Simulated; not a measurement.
# A two-dimensional sheet of BAsH₂ of the chair type: a line through an energy map, part 2 of 2

One line of a two-coordinate grid on a two-dimensional sheet of BAsH₂ of the chair type (4 atoms in the cell): thickness: height of H3 above H4, all heights scaled alike is varied, at lattice constant a of the sheet (both vectors scaled alike) = 3.218 Å.

DFT PBE+D3(BJ), scalar-relativistic, plane waves, PAW. The steps go on from the part before.

## 6. Point (3.218 Å, 3.328 Å)

input.yaml reads:

```yaml
crystal:
  lattice:
    - [3.218, 0.0, 0.0]
    - [-1.609, 2.7868697494, 0.0]
    - [0.0, 0.0, 32.0]
  atoms:
    - { symbol: B, position: [0.3333333333, 0.6666666667, 0.5090818197] }
    - { symbol: As, position: [0.6666666667, 0.3333333333, 0.4904369449] }
    - { symbol: H, position: [0.3333333333, 0.6666666667, 0.5467719691] }
    - { symbol: H, position: [0.6666666667, 0.3333333333, 0.4427719691] }
  periodic: [true, true, false]
basis:
  ecutwfc: 420
kpoints:
  mp_grid: { grid: [9, 9, 1] }
hamiltonian:
  xc: pbe
  dispersion: d3bj
scf:
  occupations: { method: gaussian, width: 0.02 }
output:
  forces: true
  stress: true
  eigenvalues: true
  write_density: true
  write_potential: true
  elf: true
  volumetric_format: npy
```

Launch:

```console
dft run input.yaml --threads 1 --pin off --max-ram 3072MiB --backend cpu --events-out ev --progress --plain --runs-dir out
```

Log:

```text
[... 35 lines left out ...]
SCF 1 converged in 7 iterations: F = -5044.070444 eV  dr2 = 6.05e-8
WARN: The input density's exchange-correlation potential varies sharply where the density is thin. Do not read a vacuum level from v_tot or v_xc, or from such a field of the output density. On a cell that repeats whose density bears no net charge and no dipole along the vacuum's axis use v_es (v_loc + v_h of the components); under efield.dipole_correction with no amplitude use v_es + v_field, which holds any external_charges[].barrier, or the levels of the report's work_function block, which leave it out; under a non-zero efield.amplitude the vacuum is tilted and has no level; on a cell that repeats and bears such a dipole with no correction it is tilted too, and efield.dipole_correction with no amplitude gives each side of its ramp a level where efield: is served; in a cell that repeats whose density bears a net charge (total_charge, or a fill off its count) it is curved and has none; of a slab under crystal.periodic whose density bears no net charge use v_es, which has a level on each side, short of where the two are joined; of another it falls or rises all the way out and has none; of a slab beside external_charges read slab_vacuum_level instead, which it has where they leave it neutral. The grid or the basis barely resolves most such structure, and the values can differ between equally converged runs; as a rule a tighter scf.convergence.dr2_threshold does not remove it. Where the density itself ripples (under the LDA too) a higher basis.ecutwfc lessens it. The files hold the spikes' plane waves up to the density's cutoff. Files: v_tot and the like, and their columns of v_z.tsv (output.write_potential); v_xc and the like, and their columns of v_comp_z.tsv (output.write_potential_components); where files of the output density stand in their place, no point of their own thin density is over the threshold below, and this is of outcome.potential() and, of a run that writes arrays (npy), the arrays of these names. Measured: with its Gaussian average of σ = 0.25 Å subtracted twice, the exchange-correlation potential is over 0.1 eV at 4 of the grid points where the equally averaged density (valence and model cores) is under 1e-3 e/Å³, and 0.113 eV at the most among them, at an averaged density of 1.3e-8 e/Å³. See output.write_potential in the manual, Limitations
SCF converged after 7 iterations
Free energy (F): -5044.070444 eV
Harris-Foulkes:  -5044.070444 eV  (|F-HF|=8.25e-8)
Internal energy: -5044.070444 eV  (E = F + TS)
E sigma→0 (E₀):  -5044.070444 eV
Fermi energy:    -3.044503 eV
--- Per-component energies (eV) ---
  E_band       = -504.955106
  E_kinetic    = 183.913808
  E_local      = -30751.426923  (includes V_loc(G=0)·N_el)
  E_nonlocal   = -654.278808
  E_hartree    = 15316.684978
  E_xc         = -130.645674
  E_vxc        = -142.332704  (∫ρ·V_xc dr)
  E_paw        = -1916.427202  (= ΣΔE_a)
  E_vpaw       = 225.806002  (= ΣTr[D̂ρ^β])
  E_aug_tail   = -0.002477  (compensation charges beyond the density's cutoff)
  E_ewald      = 12908.530819
  E_disp       = -0.418965  (pairwise vdW)
  E_smearing   = -0.000000  (= −TS)
  E_closure    = 0.000000  (closes the sum)
  Σ components = -5044.070444   (vs F -5044.070444, Δ=0.00e0)
--- Forces (eV/Å), atoms counted from 1 ---
  atom   1  B      0.00000000     0.00000000     0.63534855
  atom   2  As    -0.00000000    -0.00000000    -0.61566105
  atom   3  H      0.00000000    -0.00000000     0.00476018
  atom   4  H     -0.00000000     0.00000000    -0.02466837
  max |Σ_I F_I| component: 2.21e-4 eV/Å
--- 2D stress c σ (N/m, compression-positive) ---
        7.981412      -0.000000       0.000000
       -0.000000       7.981412       0.000000
        0.000000       0.000000       0.000000
  P = ½ c Tr σ = 7.9814 N/m
--- Band table (eV; the first three rows and the last of 12) ---
  k-point 0: bands = ["-39.9322", "-39.8753", "-39.8753", "-39.8203", "-39.8203", "-19.0177", "-12.1858", "-7.6731", "-4.6056", "-4.6056", "-1.4835 (-1.4835°)", "-0.4149", "-0.0637", "0.3072"]
  k-point 1: bands = ["-39.9308", "-39.8761", "-39.8754", "-39.8203", "-39.8179", "-18.8231", "-12.0435", "-7.6296", "-5.8775", "-5.0496", "-1.2946 (-1.2946°)", "-0.1860", "0.0709", "0.4526"]
  k-point 2: bands = ["-39.9274", "-39.8782", "-39.8757", "-39.8202", "-39.8118", "-18.2517", "-11.6826", "-8.1950", "-7.4657", "-5.8951", "-1.0327 (-1.0327°)", "-0.2542 (-0.2542°)", "0.6051", "0.8121"]
  k-point 11: bands = ["-39.9189", "-39.8800", "-39.8797", "-39.8109", "-39.8063", "-15.6803", "-12.5880", "-10.1782", "-8.9721", "-8.0125", "-0.0088", "0.3983", "1.9610", "4.1939"]
  ° read free of the cell's end (the report's vacuum.weakly_bound_levels)
```

It took 14 s on 1 thread of Arm Neoverse N1, shared host; peak memory 0.41 GiB.

This gives gap on the mesh 3.12 eV; ionisation potential 5.09 eV (top face), 4.13 eV (bottom face); electron affinity 1.96 eV (top face), 1.00 eV (bottom face).

Density in a lattice plane of the grid's cell (edges 3.22 and 32.00 Å, at 0.333 of the third edge), which holds As and H.

Ten even steps from ' ' (0.00 e/Å³) to '@' (15.59 e/Å³):
```
            
            
            
            
            
            
            
            
            
      ::@@..
            
            
            
            
            
            
            
            
            
            
```
Columns run along the first of these edges and rows up along the second, over one cell in 6 and 20 even steps from the bottom left corner. Atoms in the plane (fractional): As at (0.67, 0.49), H at (0.67, 0.44).

ELF in the same plane.

Ten even steps from '0' (0.00) to '9' (1.00):
```
000000
000000
000000
000000
000000
000000
000000
000000
373000
757515
303999
000797
000000
000000
000000
000000
000000
000000
000000
000000
```
Columns run along the first of these edges and rows up along the second, over one cell in 6 and 20 even steps from the bottom left corner. Atoms in the plane (fractional): As at (0.67, 0.49), H at (0.67, 0.44).

Both are smooth fields of the valence electrons: close to the nuclei they are not physical.

Outside the cores ELF peaks at 1.00 at H; 0.91 on the B–As line, 0.8 Å from B.

## 7. Grid point (3.218 Å, 3.443 Å)

input.yaml reads:

```yaml
crystal:
  lattice:
    - [3.218, 0.0, 0.0]
    - [-1.609, 2.7868697494, 0.0]
    - [0.0, 0.0, 32.0]
  atoms:
    - { symbol: B, position: [0.3333333333, 0.6666666667, 0.5095763007] }
    - { symbol: As, position: [0.6666666667, 0.3333333333, 0.4902871469] }
    - { symbol: H, position: [0.3333333333, 0.6666666667, 0.5485688441] }
    - { symbol: H, position: [0.6666666667, 0.3333333333, 0.4409750941] }
  periodic: [true, true, false]
basis:
  ecutwfc: 420
kpoints:
  mp_grid: { grid: [9, 9, 1] }
hamiltonian:
  xc: pbe
  dispersion: d3bj
scf:
  occupations: { method: gaussian, width: 0.02 }
output:
  forces: true
  stress: true
  eigenvalues: true
```

Launch:

```console
dft run input.yaml --threads 1 --pin off --max-ram 3072MiB --backend cpu --events-out ev --progress --plain --runs-dir out
```

Log, shortened:

```text
[...]
SCF converged after 7 iterations
Free energy (F): -5044.041774 eV
[...]
E sigma→0 (E₀):  -5044.041774 eV
Fermi energy:    -3.132948 eV
[...]
--- Forces (eV/Å), atoms counted from 1 ---
  atom   1  B     -0.00000000     0.00000000     1.09402559
  atom   2  As     0.00000000    -0.00000000    -1.04173934
  atom   3  H      0.00000000    -0.00000000    -0.82067366
  atom   4  H      0.00000000     0.00000000     0.76816516
[...]
--- 2D stress c σ (N/m, compression-positive) ---
        7.694613      -0.000000       0.000000
       -0.000000       7.694613       0.000000
        0.000000       0.000000       0.000000
  P = ½ c Tr σ = 7.6946 N/m
--- Band table (eV; the first three rows and the last of 12) ---
  k-point 0: bands = ["-39.9859", "-39.9355", "-39.9355", "-39.8759", "-39.8759", "-18.9735", "-12.0515", "-7.7452", "-4.5862", "-4.5862", "-1.6798 (-1.6798°)", "-0.4576", "-0.0567", "0.3295"]
[...]
  ° read free of the cell's end (the report's vacuum.weakly_bound_levels)
```

It took 9.6 s on 1 thread of Arm Neoverse N1, shared host; peak memory 0.4 GiB.

Read from this run: gap on the mesh 2.91 eV; ionisation potential 5.06 eV (top face), 4.11 eV (bottom face); electron affinity 2.15 eV (top face), 1.21 eV (bottom face).

## 8. Grid point (3.218 Å, 3.559 Å)

input.yaml reads:

```yaml
crystal:
  lattice:
    - [3.218, 0.0, 0.0]
    - [-1.609, 2.7868697494, 0.0]
    - [0.0, 0.0, 32.0]
  atoms:
    - { symbol: B, position: [0.3333333333, 0.6666666667, 0.5100750816] }
    - { symbol: As, position: [0.6666666667, 0.3333333333, 0.4901360463] }
    - { symbol: H, position: [0.3333333333, 0.6666666667, 0.5503813441] }
    - { symbol: H, position: [0.6666666667, 0.3333333333, 0.4391625941] }
  periodic: [true, true, false]
basis:
  ecutwfc: 420
kpoints:
  mp_grid: { grid: [9, 9, 1] }
hamiltonian:
  xc: pbe
  dispersion: d3bj
scf:
  occupations: { method: gaussian, width: 0.02 }
output:
  forces: true
  stress: true
  eigenvalues: true
```

Launch:

```console
dft run input.yaml --threads 1 --pin off --max-ram 3072MiB --backend cpu --events-out ev --progress --plain --runs-dir out
```

Log, shortened:

```text
Warning: RAYON_NUM_THREADS=1 ignored (pool sized by the plan → 1); use --threads N
[...]
[... 5 set-up lines as earlier in the session ...]
[...]
Crystal: 4 atoms, lattice volume = 286.981 Å³
Basis set: ecut = 420 eV, 5699 PW (Γ), exchange–correlation on 48×48×432 points (8 copies of the dense FFT grid, shifted against one another)
Bands: 14, of which v1, the nominal top of the filled ones, is band 10 counted from 1 (9 counted from 0)
[... 2 set-up lines as earlier in the session ...]
k-points: 12 of 81 (time reversal used)
[...]
SCF converged after 7 iterations
Free energy (F): -5043.936714 eV
[...]
E sigma→0 (E₀):  -5043.936714 eV
Fermi energy:    -3.236762 eV
[...]
--- Forces (eV/Å), atoms counted from 1 ---
  atom   1  B     -0.00000000     0.00000000     1.39470998
  atom   2  As     0.00000000    -0.00000000    -1.30274484
  atom   3  H      0.00000000    -0.00000000    -1.48044745
  atom   4  H      0.00000000     0.00000000     1.38837788
[...]
--- 2D stress c σ (N/m, compression-positive) ---
        7.429637      -0.000000       0.000000
       -0.000000       7.429637       0.000000
        0.000000       0.000000       0.000000
  P = ½ c Tr σ = 7.4296 N/m
--- Band table (eV; the first three rows and the last of 12) ---
  k-point 0: bands = ["-40.0378", "-39.9919", "-39.9919", "-39.9275", "-39.9275", "-18.9322", "-11.9187", "-7.8062", "-4.5629", "-4.5629", "-1.9107 (-1.9107°)", "-0.4893 (-0.5097°?)", "-0.0483", "0.3429"]
[...]
  ° read free of the cell's end (the report's vacuum.weakly_bound_levels)
  °? not known for the slab's own: over its row's bound_up_to_ev there, or no deeper under its free states than its continued_xc_part_ev in size
```

Run time: 9.3 s. Hardware: 1 thread of Arm Neoverse N1, shared host; peak memory 0.4 GiB.

This gives gap on the mesh 2.65 eV; ionisation potential 5.03 eV (top face), 4.10 eV (bottom face); electron affinity 2.37 eV (top face), 1.45 eV (bottom face).

## 9. The run at (3.218 Å, 3.674 Å)

input.yaml reads:

```yaml
crystal:
  lattice:
    - [3.218, 0.0, 0.0]
    - [-1.609, 2.7868697494, 0.0]
    - [0.0, 0.0, 32.0]
  atoms:
    - { symbol: B, position: [0.3333333333, 0.6666666667, 0.5105695626] }
    - { symbol: As, position: [0.6666666667, 0.3333333333, 0.4899862482] }
    - { symbol: H, position: [0.3333333333, 0.6666666667, 0.5521782191] }
    - { symbol: H, position: [0.6666666667, 0.3333333333, 0.4373657191] }
  periodic: [true, true, false]
basis:
  ecutwfc: 420
kpoints:
  mp_grid: { grid: [9, 9, 1] }
hamiltonian:
  xc: pbe
  dispersion: d3bj
scf:
  occupations: { method: gaussian, width: 0.02 }
output:
  forces: true
  stress: true
  eigenvalues: true
```

Launch:

```console
dft run input.yaml --threads 1 --pin off --max-ram 3072MiB --backend cpu --events-out ev --progress --plain --runs-dir out
```

Log, shortened:

```text
Warning: RAYON_NUM_THREADS=1 ignored (pool sized by the plan → 1); use --threads N
[...]
[... 5 set-up lines as earlier in the session ...]
[...]
Crystal: 4 atoms, lattice volume = 286.981 Å³
Basis set: ecut = 420 eV, 5699 PW (Γ), exchange–correlation on 48×48×432 points (8 copies of the dense FFT grid, shifted against one another)
Bands: 14, of which v1, the nominal top of the filled ones, is band 10 counted from 1 (9 counted from 0)
[... 2 set-up lines as earlier in the session ...]
k-points: 12 of 81 (time reversal used)
[...]
SCF converged after 7 iterations
Free energy (F): -5043.772800 eV
[...]
E sigma→0 (E₀):  -5043.772800 eV
Fermi energy:    -3.350693 eV
[...]
--- Forces (eV/Å), atoms counted from 1 ---
  atom   1  B     -0.00000000     0.00000000     1.53825021
  atom   2  As     0.00000000    -0.00000000    -1.42888831
  atom   3  H     -0.00000000    -0.00000000    -1.96808391
  atom   4  H      0.00000000     0.00000000     1.85881785
[...]
--- 2D stress c σ (N/m, compression-positive) ---
        7.191121      -0.000000       0.000000
       -0.000000       7.191121       0.000000
        0.000000       0.000000       0.000000
  P = ½ c Tr σ = 7.1911 N/m
--- Band table (eV; the first three rows and the last of 12) ---
  k-point 0: bands = ["-40.0859", "-40.0432", "-40.0432", "-39.9738", "-39.9738", "-18.8937", "-11.7903", "-7.8560", "-4.5360", "-4.5360", "-2.1655 (-2.1655°)", "-0.5127 (-0.5273°?)", "-0.0385", "0.3516"]
[...]
  ° read free of the cell's end (the report's vacuum.weakly_bound_levels)
  °? not known for the slab's own: over its row's bound_up_to_ev there, or no deeper under its free states than its continued_xc_part_ev in size
```

Wall time 9.6 s (1 thread of Arm Neoverse N1, shared host); peak memory 0.4 GiB.

Read from this run: gap on the mesh 2.37 eV; ionisation potential 4.99 eV (top face), 4.08 eV (bottom face); electron affinity 2.62 eV (top face), 1.71 eV (bottom face).

## 10. Results

This closing draws on all 2 parts.

| thickness: height of H3 above H4, all heights scaled alike (Å) | step | energy (meV/atom) | slope (meV/atom per Å) | band gap on the k-mesh (eV) |
| --- | --- | --- | --- | --- |
| 2.982 | 3 | 142 | −880 | 3.54 |
| 3.097 | 4 | 62 | −537 | 3.44 |
| 3.213 | 5 | 16 | −257 | 3.30 |
| 3.328 | 6 | 0 | −32 | 3.12 |
| 3.443 | 7 | 7 | 150 | 2.91 |
| 3.559 | 8 | 33 | 297 | 2.65 |
| 3.674 | 9 | 74 | 411 | 2.37 |

Energies count from the lowest point of the line. Slopes come from the forces (and the stress, where the cell changes), not from differences of energies.

In words: The lowest point of the line is at 3.328 Å. A fit to energies and slopes at the lowest point and its two neighbours puts the minimum at 3.3464 Å, with a curvature of about 1700 meV/atom per Å². The well is lopsided: two grid steps out, the energy rises by 62 meV/atom towards smaller values and 33 meV/atom towards larger ones. The highest point computed, at 2.982 Å, lies 142 meV/atom above the lowest. This is one cut through a surface in two coordinates; the map's lowest point lies off it.

These are semilocal Kohn-Sham gaps, which aren't the measured quantity. Such gaps usually fall short of the measured ones.
